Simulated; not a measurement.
# KHfO2: from a guess to a relaxed structure, part 2 of 2

The task: take a trial cell of KHfO2 to zero force and stress.

DFT PBE, scalar-relativistic, plane waves, PAW.

### 4 Relaxation on the finer mesh

The end of the coarse run is made exact in the group found at a tolerance of 0.06 Å and reduced to its primitive cell.

input.yaml reads:

```yaml
crystal:
  lattice:
    - [4.0598055054, 0.0, 0.0]
    - [-2.0299027527, 3.5158947021, 0.0]
    - [0.0, 0.0, 6.2483586514]
  atoms:
    - { symbol: K, position: [0.0, 0.0, 0.5] }
    - { symbol: Hf, position: [0.0, 0.0, 0.0] }
    - { symbol: O, position: [0.3333333333, 0.6666666667, 0.5] }
    - { symbol: O, position: [0.6666666667, 0.3333333333, 0.5] }
basis:
  ecutwfc: 420
kpoints:
  mp_grid: { grid: [12, 12, 8] }
hamiltonian:
  xc: pbe
scf:
  occupations: { method: gaussian, width: 0.1 }
output:
  forces: true
  stress: true
  eigenvalues: true
  write_density: true
  write_potential: true
  elf: true
  volumetric_format: npy
relax:
  adjacent_minimum: "off"
  f_tol: 0.01
  max_steps: 80
  cell: { stress_tol: 0.05 }
```

Launch:

```sh
> dft run input.yaml --threads 1 --pin off --max-ram 2560MiB --backend cpu --events-out ev --progress --plain --runs-dir out
```

Output, shortened:

```text
Warning: RAYON_NUM_THREADS=1 ignored (pool sized by the plan → 1); use --threads N
[...]
Pseudopotentials: kind: paw
Pseudopotential: K, paw, valence charge 9, recommended cutoff 420 eV (normal), K.paw
Pseudopotential: Hf, paw, valence charge 26, recommended cutoff 420 eV (normal), Hf.paw
Pseudopotential: O, paw, valence charge 6, recommended cutoff 420 eV (normal), O.paw
Functional definition: PBE
[...]
Crystal: 4 atoms, lattice volume = 89.188 Å³
Basis set: ecut = 420 eV, 1749 PW (Γ), exchange–correlation on 60×60×90 points (8 copies of the dense FFT grid, shifted against one another)
Bands: 29, of which v1, the nominal top of the filled ones, is band 24 counted from 1 (23 counted from 0)
Symmetry: 24 space group operations
Space group: P6/mmm (ITA 191), of the structure as read, at distance tolerance 4.5e-5 Å
k-points: 95 of 1152
[...]
--- Stress (GPa, compression-positive) ---
        0.036739       0.000000       0.000000
       -0.000000       0.036739      -0.000000
        0.000000      -0.000000      -0.041620
  P = ⅓ Tr σ = 0.0106 GPa (0.106 kbar)
--- Band table (eV; the first three rows and the last of 95) ---
[...]
--- Relaxed structure (2 steps of the walk, 2 accepted, 1 SCFs on fresh bases) ---
  F+E_penalty+E_count = -18382.92109271 eV   max|allowed force component| = 7.401e-17 eV/Å   (the final SCF, on the basis selected at the relaxed cell)
  cell:  # Å, volume = 89.2401 Å³
    - [4.061972822027827, 0.0, -5.833404779621114e-35]
    - [-2.0309864110139135, 3.5177716533580647, -2.1351743398988918e-35]
    - [0.0, -8.978066849109842e-35, 6.245326798216689]
  atoms:
    - { symbol: K, position: [-1.4330522400473517e-35, 0.0, 0.49999999999999994] }
    - { symbol: Hf, position: [-1.6307146179849176e-35, -3.488120700934677e-105, 8.354583764536592e-55] }
    - { symbol: O, position: [0.33333333333333337, 0.6666666666666669, 0.49999999999999994] }
    - { symbol: O, position: [0.6666666666666667, 0.33333333333333337, 0.49999999999999994] }
```

Run time: 43 s. Hardware: 1 thread of Intel Xeon Platinum 8259CL at 2.50GHz (Skylake/Cascade Lake), shared host; peak memory 0.57 GiB.

The steps of the relaxation:

```csv
step,energy from step 1 (eV/cell),largest force component (eV/Å),pressure (GPa),volume (Å³)
1,0.0000,0.0000,0.05,89.19
2,0.0000,0.0000,0.01,89.24
3,-0.0001,0.0000,0.01,89.24
```

Step 1 is the start. Step 3 repeats the geometry before it on a plane-wave basis chosen anew for that cell, so its energy need not be comparable with the rows above.

|  | before | after | change |
| --- | --- | --- | --- |
| a (Å) | 4.060 | 4.062 | +0.1 % |
| b (Å) | 4.060 | 4.062 | +0.1 % |
| c (Å) | 6.248 | 6.245 | 0.0 % |
| volume (Å³/atom) | 22.30 | 22.31 | +0.1 % |
| shortest distance (Å) | 2.344 | 2.345 | +0.1 % |
| space group (0.01 Å) | P6/mmm | P6/mmm | same |

Forces and stress were held to the start's 24 operations: a distortion of lower symmetry was not tested.

Density in a lattice plane of the grid's cell (edges 4.06 and 4.06 Å, at 0.500 of the third edge), which holds K and O.

Ten even steps from '0' (0.16 e/Å³) to '9' (7.30 e/Å³):
```
554210000000000000013455
542100000000000000013455
321000001111100000012333
100000013443210000011221
000001246764210000000000
000012579974200000000000
000014699853100000000000
000124687531000000000000
000123454210000000000000
000012221000000012221000
000000000000001245432100
000000000000013578642100
000000000000135899641000
000000000000247997521000
000000000001246764210000
112211000001234431000000
333321000000111110000012
555431000000000000000124
555431000000000000001245
555421000000000000012455
```
Columns run along the first of these edges and rows up along the second, over one cell in 24 and 20 even steps from the bottom left corner. Atoms in the plane (fractional): K at (1.00, 1.00), O at (0.33, 0.67), O at (0.67, 0.33).

ELF in the same plane.

Ten even steps from '0' (0.05) to '9' (0.87):
```
789985100122221001699987
999851013566652002799998
998410258888864103799999
873113688888874102689999
410147887678874001467776
001478864578863000112221
003688743578852000000000
015788766788631012232210
025888888886312356676531
125788888752125788888752
013567665321368888888852
001223221013688766788751
000000000025887534788630
012221100036887546887410
467776410047887678874101
899998620147888888631137
999999730146888885201489
989999720025666531015899
778999610012222100158998
568998400001110000489986
```
Columns run along the first of these edges and rows up along the second, over one cell in 24 and 20 even steps from the bottom left corner. Atoms in the plane (fractional): K at (1.00, 1.00), O at (0.33, 0.67), O at (0.67, 0.33).

Both are smooth fields of the valence electrons: close to the nuclei they are not physical.

The highest ELF values outside the cores: 0.87 beside O, off the lines to its neighbours, 0.6 Å from O; 0.59 between the atoms, 2.2 Å from Hf.

### 5 Changed: xc revpbe, dr2_threshold 1.0e-11, ecutwfc left out

input.yaml reads:

```yaml
crystal:
  lattice:
    - [4.061972822, 0.0, 0.0]
    - [-2.030986411, 3.5177716534, 0.0]
    - [0.0, 0.0, 6.2453267982]
  atoms:
    - { symbol: K, position: [0.0, 0.0, 0.5] }
    - { symbol: Hf, position: [0.0, 0.0, 0.0] }
    - { symbol: O, position: [0.3333333333, 0.6666666667, 0.5] }
    - { symbol: O, position: [0.6666666667, 0.3333333333, 0.5] }
kpoints:
  mp_grid: { grid: [12, 12, 8] }
hamiltonian:
  xc: revpbe
scf:
  occupations: { method: gaussian, width: 0.1 }
  convergence: { dr2_threshold: 1.0e-11 }
output:
  forces: true
  eigenvalues: true
  stress: true
```

Launch:

```sh
> dft run input.yaml --threads 1 --pin off --max-ram 2560MiB --backend cpu --events-out ev --progress --plain --runs-dir out
```

Output, shortened:

```text
Warning: RAYON_NUM_THREADS=1 ignored (pool sized by the plan → 1); use --threads N
[...]
Pseudopotentials: kind: paw
Pseudopotential: K, paw, valence charge 9, recommended cutoff 420 eV (normal), K.paw
Pseudopotential: Hf, paw, valence charge 26, recommended cutoff 420 eV (normal), Hf.paw
Pseudopotential: O, paw, valence charge 6, recommended cutoff 420 eV (normal), O.paw
Functional definition: revPBE
[...]
Crystal: 4 atoms, lattice volume = 89.240 Å³
Basis set: ecut = 420 eV, 1749 PW (Γ), exchange–correlation on 60×60×90 points (8 copies of the dense FFT grid, shifted against one another)
Bands: 29, of which v1, the nominal top of the filled ones, is band 24 counted from 1 (23 counted from 0)
Symmetry: 24 space group operations
Space group: P6/mmm (ITA 191), of the structure as read, at distance tolerance 4.5e-5 Å
k-points: 95 of 1152
[...]
SCF iter   1: F=—  HF=-18397.793510 eV  |F-HF|=—  |Δ(HF+E_count)|=         —  Δρ=7.51e-2  dr2=1.43e1  ethr=1.77e-3  ⟨swp⟩=5.7  Hψ=10289  notcnv=0
[...]
SCF iter  14: F=-18397.356433 eV  HF=-18397.356433 eV  |F-HF|=1.09e-11  |Δ(HF+E_count)|=  3.64e-11  Δρ=7.07e-8  dr2=8.38e-12  ethr=1.00e-12  ⟨swp⟩=4.5  Hψ=12933  notcnv=0
[...]
SCF converged after 14 iterations
Free energy (F): -18397.356433 eV
[...]
E sigma→0 (E₀):  -18397.336354 eV
Entropy (-TS):   -0.040157 eV (-10.039 meV/atom)
Fermi energy:    6.731980 eV
[...]
--- Forces (eV/Å), atoms counted from 1 ---
  atom   1  K      0.00000000     0.00000000     0.00000000
  atom   2  Hf     0.00000000     0.00000000     0.00000000
  atom   3  O      0.00000000    -0.00000000     0.00000000
  atom   4  O      0.00000000     0.00000000     0.00000000
[...]
--- Stress (GPa, compression-positive) ---
        1.696777      -0.000000       0.000000
       -0.000000       1.696777       0.000000
        0.000000       0.000000       1.185170
  P = ⅓ Tr σ = 1.5262 GPa (15.262 kbar)
--- Band table (eV; the first three rows and the last of 95) ---
[...]
```

It took 17 s on 1 thread of Intel Xeon Platinum 8259CL at 2.50GHz (Skylake/Cascade Lake), shared host; peak memory 0.54 GiB.

| run | ending | energy change | pressure (GPa) | gap (eV) | force (eV/Å) | cycles | time |
| --- | --- | --- | --- | --- | --- | --- | --- |
| step 4 | converged | - | 0.0 | 0.00 | 0.00 | - | 43 s |
| variant | converged | not comparable | 1.5 | 0.00 | 0.00 | 14 | 17 s |

After a change of functional the difference of the totals has no physical meaning; the pressure goes from 0.0 to 1.5 GPa. At this fixed cell a higher pressure means that this functional prefers a larger volume than the reference.

### 6 What came out

The summary covers parts 1 to 2. Changes of volume or cell count from the first structure of part 1.

```
                                                              quantity                                                                       value
                                symmetry at the end (tolerance 0.05 Å)                                                space group P6/mmm (No. 191)
                                                     conventional cell  a = 4.062 Å, b = 4.062 Å, c = 6.245 Å, α = 90.00°, β = 90.00°, γ = 120.00°
                                                                volume                                                               22.31 Å³/atom
energy over the elements (uncorrected; H, N, O, F and Cl as molecules)                                                               +1.55 eV/atom
                                                       gap on the mesh                                                                none (metal)
```

**Reading.** The space group P6/mmm (No. 191) is kept, and the volume per atom grows by 24.5 % from the first guess. With a positive formation energy it can't be a ground state. No finished test with a distortion of lower symmetry is shown, so the end may be a saddle point. The runs treat Hf without spin-orbit coupling. Spin polarisation is off in the runs that give these values; a magnetic solution could lie lower.
